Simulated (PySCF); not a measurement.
# Dy(NH2)3: how tightly the ligands are held

What does it cost to pull a ligand from Dy(NH2)3? The species was built from a template and needn't be a known compound.

Method: PBE0, Dy lcecp-1-SVP with ECP55, N def2-SVP, H def2-SVP; scalar-relativistic core potentials, no spin–orbit coupling; program: PySCF 2.14.0.

1 further run of the same task is left out (for a known fault of the program).

**1. The starting structure**

10 atoms, charge 0, spin multiplicity 1.

Bond lengths: Dy1–N2 2.175 Å, Dy1–N5 2.174 Å, Dy1–N8 2.175 Å, N2–H3 1.021 Å, N2–H4 1.021 Å, N5–H6 1.021 Å, N5–H7 1.021 Å, N8–H9 1.021 Å, N8–H10 1.021 Å. Angles: N2–Dy1–N5 119.8°, N2–Dy1–N8 119.9°, N5–Dy1–N8 120.2°, Dy1–N2–H3 127.5°, Dy1–N2–H4 127.4°, H3–N2–H4 105.1°, Dy1–N5–H6 128.0°, Dy1–N5–H7 126.8°, H6–N5–H7 105.2°, Dy1–N8–H9 127.1°, Dy1–N8–H10 127.7°, H9–N8–H10 105.1°.

As a file:

```mol
DyH6N3
  3D, bonds by distance, orders not assigned

 10  9  0  0  0  0  0  0  0  0999 V2000
   -0.0047   -0.0068   -0.0517 Dy  0  0
    2.1690   -0.0015    0.0080 N   0  0
    2.7895   -0.8038    0.1223 H   0  0
    2.7888    0.8068   -0.0618 H   0  0
   -1.0844    1.8714   -0.2344 N   0  0
   -2.0944    2.0201   -0.2220 H   0  0
   -0.6780    2.8039   -0.3217 H   0  0
   -1.0907   -1.8746    0.1997 N   0  0
   -0.6932   -2.8059    0.3281 H   0  0
   -2.1019   -2.0096    0.2335 H   0  0
  1  2  8  0
  1  5  8  0
  1  8  8  0
  2  3  8  0
  2  4  8  0
  5  6  8  0
  5  7  8  0
  8  9  8  0
  8 10  8  0
M  END
```

Formal oxidation states: Dy +3. Each metal's 9 4f electrons lie in its core potential, so multiplicities, spins and levels count the valence alone. An earlier session relaxed this geometry at PBE0, Dy lcecp-1-SVP with ECP55, N def2-SVP, H def2-SVP (singlet, point group C3v).

**2. NH2 taken off**

The ligand (atoms 2, 3, 4) keeps its formal charge and a closed shell where it can; ligand and rest are solved at the complex's geometry, in vacuum, with the settings of the relaxation.

```
   part  charge    state  energy (Eh)
complex       0  singlet  -204.708146
 ligand      -1  singlet   -55.728388
   rest       1  singlet  -148.587427
```

Run time: 1.8 s. Hardware: 2 threads of Intel Xeon Platinum 8375C at 2.90GHz (Ice Lake), shared host.

**3. Rigid scan of NH2**

Atoms 2, 3, 4 move together along the line from atom 1; the distance is to the donor, the donors' midpoint or the ring centre. Each point starts from the density of the one before.

```
distance (Å)  energy from the relaxed point (eV)
        1.87                               1.028
        1.97                               0.397
        2.07                               0.087
        2.17                               0.000
        2.27                               0.067
        2.37                               0.237
        2.57                               0.754
        2.87                               1.684
        3.27                               2.865
        3.77                               4.057
```

Wall time 25 s (2 threads of Intel Xeon Platinum 8375C at 2.90GHz (Ice Lake), shared host).

**4. Summary of results**

| quantity | value |
| --- | --- |
| taking off NH2 | 10.68 eV |
| stiffness of the NH2 contact | 15.4 eV/Å² |

**Reading.** Taking off NH2 as a fragment of charge -1 costs 10.68 eV, much of it the attraction of the two charges. Near 2.17 Å the NH2 contact has a stiffness of about 15.4 eV/Å², and the energy stands 4.06 eV higher at 3.77 Å. The free anion is solved without diffuse functions, no counterpoise correction is made, and the parts aren't relaxed; each of these makes the binding look larger. These are double-zeta-type bases without diffuse functions. Spin–orbit coupling is left out.
